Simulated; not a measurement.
# C2H5BSi: molecular dynamics, part 2 of 2

Aim: follow the molecule's vibrations and see whether its bonds hold. The start is relaxed first. Runs: 250 steps of 1 fs at constant energy (fourth-order Milne integrator), with velocities drawn for 300 K; 250 steps of 0.5 fs under a Nosé-Hoover thermostat at 100 K. SMILES of the start: BC=[Si]=C.

RKS r2SCAN/STO-3G. The steps go on from the part before.

**10. The output, continued: dynamics from the last frame of an earlier run**

Output, continued, shortened:

```text
md step    75: t =    37.50 fs  T =   120.4 K  F+E_penalty+E_count = -10577.16173089 eV  E_kin = 0.108940 eV  conserved = -10577.05185525 eV  (22 SCF iters)
[...]
md step    99: t =    49.50 fs  T =   220.8 K  F+E_penalty+E_count = -10577.25352601 eV  E_kin = 0.199787 eV  conserved = -10577.05230494 eV  (28 SCF iters)
[...]
md step   123: t =    61.50 fs  T =   139.3 K  F+E_penalty+E_count = -10577.17990996 eV  E_kin = 0.126042 eV  conserved = -10577.05183352 eV  (21 SCF iters)
[...]
md step   147: t =    73.50 fs  T =   109.9 K  F+E_penalty+E_count = -10577.15448957 eV  E_kin = 0.099395 eV  conserved = -10577.05211900 eV  (25 SCF iters)
[...]
md step   171: t =    85.50 fs  T =   126.8 K  F+E_penalty+E_count = -10577.17044312 eV  E_kin = 0.114758 eV  conserved = -10577.05177579 eV  (21 SCF iters)
md step   172: t =    86.00 fs  T =   125.6 K  F+E_penalty+E_count = -10577.16937961 eV  E_kin = 0.113664 eV  conserved = -10577.05176591 eV  (22 SCF iters)
```

**11. The log goes on: dynamics from the last frame of an earlier run**

The log, continued, shortened:

```text
md step   173: t =    86.50 fs  T =   127.6 K  F+E_penalty+E_count = -10577.17126382 eV  E_kin = 0.115450 eV  conserved = -10577.05182308 eV  (22 SCF iters)
[...]
md step   192: t =    96.00 fs  T =   112.2 K  F+E_penalty+E_count = -10577.15820564 eV  E_kin = 0.101541 eV  conserved = -10577.05186912 eV  (22 SCF iters)
[...]
md step   211: t =   105.50 fs  T =   133.7 K  F+E_penalty+E_count = -10577.17848552 eV  E_kin = 0.120935 eV  conserved = -10577.05187304 eV  (21 SCF iters)
[...]
md step   230: t =   115.00 fs  T =   115.7 K  F+E_penalty+E_count = -10577.16312617 eV  E_kin = 0.104709 eV  conserved = -10577.05179035 eV  (21 SCF iters)
[...]
md step   249: t =   124.50 fs  T =   125.1 K  F+E_penalty+E_count = -10577.17268355 eV  E_kin = 0.113172 eV  conserved = -10577.05184852 eV  (22 SCF iters)
[...]
Total energy: -10577.17175704 eV, -388.7038926067 hartree
Atom 0 at    -0.027669     1.867745    -0.993520 Å, force    -0.878681    -0.279595     0.811378 eV/Å
Atom 1 at     0.110180     0.403413    -0.918219 Å, force     0.409845     0.130178    -0.219911 eV/Å
Atom 2 at    -0.158292    -0.467115     0.530587 Å, force     0.270068    -1.049705     1.446390 eV/Å
Atom 3 at     0.131803    -1.940313     1.401058 Å, force    -0.188092    -0.108698    -0.149479 eV/Å
Atom 4 at     0.207466     2.474330    -1.951963 Å, force     0.302874     0.252734    -0.277736 eV/Å
Atom 5 at    -0.477916     2.390955    -0.040085 Å, force     0.142866     0.356416    -0.237831 eV/Å
Atom 6 at     0.518570    -0.207436    -1.712380 Å, force     0.108846    -0.348280    -0.669774 eV/Å
Atom 7 at    -0.701149    -2.600330     1.721067 Å, force     0.114593     0.464985    -0.288569 eV/Å
Atom 8 at     0.995891    -2.109406     2.080611 Å, force    -0.282317     0.581965    -0.414468 eV/Å
Dipole moment:    -0.053209    -0.508522     0.430926 e Å
```

Wall time 7.2 min (1 thread of Arm Neoverse V2, shared host); peak memory 0.1 GiB.

**12. What the atoms did**

One step in 13; energies are changes from step 0:

| time (fs) | T (K) | potential energy change (meV/atom) | conserved energy change (meV/atom) |
| --- | --- | --- | --- |
| 0.0 | 100 | 0.0 | 0.00 |
| 6.5 | 180 | -8.0 | 0.00 |
| 13.0 | 90 | 1.0 | 0.03 |
| 19.5 | 192 | -9.3 | -0.03 |
| 26.0 | 81 | 1.8 | 0.03 |
| 32.5 | 189 | -9.0 | 0.00 |
| 39.0 | 91 | 0.8 | -0.01 |
| 45.5 | 142 | -4.4 | 0.01 |
| 52.0 | 153 | -5.5 | 0.01 |
| 58.5 | 88 | 1.0 | -0.01 |
| 65.0 | 183 | -8.6 | 0.00 |
| 71.5 | 102 | -0.5 | 0.03 |
| 78.0 | 142 | -4.7 | -0.02 |
| 84.5 | 137 | -4.1 | 0.00 |
| 91.0 | 124 | -2.9 | 0.01 |
| 97.5 | 120 | -2.5 | 0.00 |
| 104.0 | 134 | -4.0 | 0.01 |
| 110.5 | 120 | -2.7 | 0.01 |
| 117.0 | 135 | -4.3 | -0.01 |
| 123.5 | 131 | -3.9 | -0.01 |
| 125.0 | 124 | -3.3 | 0.02 |

time (fs), T (K) and a bar:
```
      0.0        100 ####
      5.5        202 #########################
     11.0         92 ##
     16.5        160 ################
     21.5        151 ###############
     27.0         82 
     32.5        189 ######################
     38.0        111 ######
     43.5         92 ##
     49.0        225 ##############################
     54.5         92 ##
     60.0        108 #####
     65.0        183 #####################
     70.5        115 #######
     76.0        102 ####
     81.5        140 ############
     87.0        132 ##########
     92.5        122 ########
     98.0        122 ########
    103.5        137 ############
    108.5        136 ###########
    114.0        119 ########
    119.5        134 ###########
    125.0        124 #########
```

Maxima of the velocity power spectrum (cm⁻¹, relative height; resolution about 530 cm⁻¹): 1070 (100).

**13. Positions and forces**

Extended XYZ, with forces in eV/Å:

```xyz
9
time_fs=15.5 T=147 dE=-0.0429
B    -0.140    1.854   -0.954    0.966    0.021    0.760
C     0.123    0.403   -0.929   -0.103    0.305   -1.024
Si   -0.055   -0.483    0.500    0.041   -0.834    1.390
C     0.018   -1.918    1.432   -0.228   -0.005    0.313
H     0.112    2.485   -1.897   -0.311    0.204   -0.346
H    -0.362    2.393    0.063   -0.426    0.207   -0.135
H     0.434   -0.148   -1.815    0.002   -0.232   -0.302
H    -0.950   -2.323    1.789    0.386    0.018   -0.217
H     0.838   -2.137    2.150   -0.327    0.316   -0.439
9
time_fs=31.0 T=166 dE=-0.0599
B    -0.074    1.889   -0.940   -1.016   -0.425   -0.520
C     0.092    0.405   -0.970    0.458   -0.069    0.326
Si   -0.070   -0.500    0.514    0.047    0.339   -0.623
C     0.031   -1.911    1.450    0.339    0.577   -0.733
H     0.057    2.505   -1.944    0.268   -0.055    0.426
H    -0.551    2.430   -0.001    0.484   -0.096   -0.132
H     0.462   -0.170   -1.852   -0.234    0.329    0.526
H    -0.863   -2.460    1.693   -0.496   -0.402    0.372
H     0.874   -2.029    2.124    0.151   -0.198    0.358
9
time_fs=47.0 T=183 dE=-0.0765
B    -0.093    1.874   -0.956    0.813    0.198    0.265
C     0.095    0.412   -0.946   -0.355    0.012    0.425
Si   -0.086   -0.502    0.506   -0.286    0.215   -0.082
C     0.055   -1.905    1.441   -0.339   -0.575    0.407
H     0.256    2.523   -1.861   -0.238   -0.032   -0.395
H    -0.382    2.466    0.004   -0.386   -0.008    0.248
H     0.414   -0.164   -1.805    0.282   -0.278   -0.545
H    -0.834   -2.527    1.713    0.679    0.607   -0.180
H     0.872   -1.960    2.178   -0.170   -0.138   -0.142
9
time_fs=62.5 T=170 dE=-0.0653
B    -0.048    1.871   -0.942   -0.998    0.385   -0.121
C     0.097    0.406   -0.935    0.745   -0.249   -0.804
Si   -0.116   -0.495    0.499    0.347   -0.393    0.861
C     0.094   -1.910    1.437   -0.308    0.219   -0.253
H     0.126    2.477   -1.935    0.315    0.020    0.162
H    -0.494    2.449   -0.015    0.292   -0.094   -0.085
H     0.489   -0.148   -1.813   -0.325    0.122    0.327
H    -0.811   -2.405    1.778   -0.468   -0.337   -0.024
H     0.885   -2.062    2.173    0.401    0.326   -0.064
9
time_fs=78.0 T=142 dE=-0.0419
B    -0.083    1.881   -0.955    1.074   -0.651   -0.159
C     0.152    0.398   -0.962   -0.769    0.370    0.890
Si   -0.130   -0.495    0.523   -0.330    0.646   -1.123
C     0.075   -1.909    1.424    0.790   -0.225    0.322
H     0.276    2.535   -1.880   -0.476   -0.180    0.240
H    -0.435    2.416    0.029   -0.148    0.053   -0.111
H     0.368   -0.212   -1.847    0.219    0.032   -0.020
H    -0.714   -2.545    1.842   -0.028    0.249   -0.030
H     1.020   -1.933    1.998   -0.332   -0.295   -0.008
9
time_fs=94.0 T=118 dE=-0.0212
B    -0.044    1.846   -0.952   -0.829    0.436    0.416
C     0.139    0.396   -0.916    0.477    0.042   -0.749
Si   -0.155   -0.472    0.506    0.503   -1.236    1.672
C     0.123   -1.922    1.415   -1.170    0.592   -0.738
H     0.110    2.460   -1.922    0.346    0.274   -0.312
H    -0.461    2.393   -0.001    0.115    0.144   -0.041
H     0.485   -0.174   -1.773   -0.070   -0.315   -0.439
H    -0.794   -2.386    1.838    0.711   -0.086   -0.030
H     1.047   -2.084    1.980   -0.082    0.147    0.220
9
time_fs=109.5 T=125 dE=-0.0285
B    -0.066    1.863   -0.962    0.832    0.382   -0.670
C     0.161    0.392   -0.948   -0.653   -0.226    0.531
Si   -0.155   -0.484    0.543   -0.184    1.126   -1.637
C     0.110   -1.917    1.381    0.769   -0.157    0.457
H     0.256    2.497   -1.925   -0.367   -0.409    0.407
H    -0.412    2.499   -0.032   -0.099   -0.387   -0.003
H     0.373   -0.228   -1.850    0.083    0.370    0.607
H    -0.678   -2.535    1.787   -0.522   -0.321    0.228
H     0.996   -1.889    2.026    0.141   -0.379    0.080
9
time_fs=125.0 T=124 dE=-0.0293
B    -0.028    1.868   -0.994   -0.879   -0.280    0.811
C     0.110    0.403   -0.918    0.410    0.130   -0.220
Si   -0.158   -0.467    0.531    0.270   -1.050    1.446
C     0.132   -1.940    1.401   -0.188   -0.109   -0.149
H     0.207    2.474   -1.952    0.303    0.253   -0.278
H    -0.478    2.391   -0.040    0.143    0.356   -0.238
H     0.519   -0.207   -1.712    0.109   -0.348   -0.670
H    -0.701   -2.600    1.721    0.115    0.465   -0.289
H     0.996   -2.109    2.081   -0.282    0.582   -0.414
```

On run 2: The conserved energy strays from its start by at most 0.05 meV/atom, 0.3 % of the mean kinetic energy, so a step of 0.5 fs is short enough over this time. The bonding pattern survives the run.

**14. What came out**

This closing draws on all 2 parts.

```
                                     quantity                                    value
                      relaxation of the start                 16 moves, 1.230 eV lower
                                run 1: length                        250 steps of 1 fs
      run 1: temperature, first and last step                            300 and 130 K
              run 1: temperature, second half             mean 150 K, from 64 to 252 K
         run 1: potential energy, second half  +15 meV/atom from this run's first step
    run 1: largest change of the total energy                            0.08 meV/atom
                run 1: bonds formed or broken                                        0
                                run 2: length                      250 steps of 0.5 fs
      run 2: temperature, first and last step                            100 and 124 K
              run 2: temperature, second half             mean 134 K, from 99 to 191 K
         run 2: potential energy, second half   -4 meV/atom from this run's first step
run 2: largest change of the conserved energy                            0.05 meV/atom
                run 2: bonds formed or broken                                        0
```

**Reading.** Mean temperatures of the second halves: 150 K, 134 K. No bond formed or broke in any run. Averages from a run of 125 fs with 9 atoms are rough. The nuclei move classically, without zero-point motion, which matters most for hydrogen. In so small a basis the energies are only a sketch.
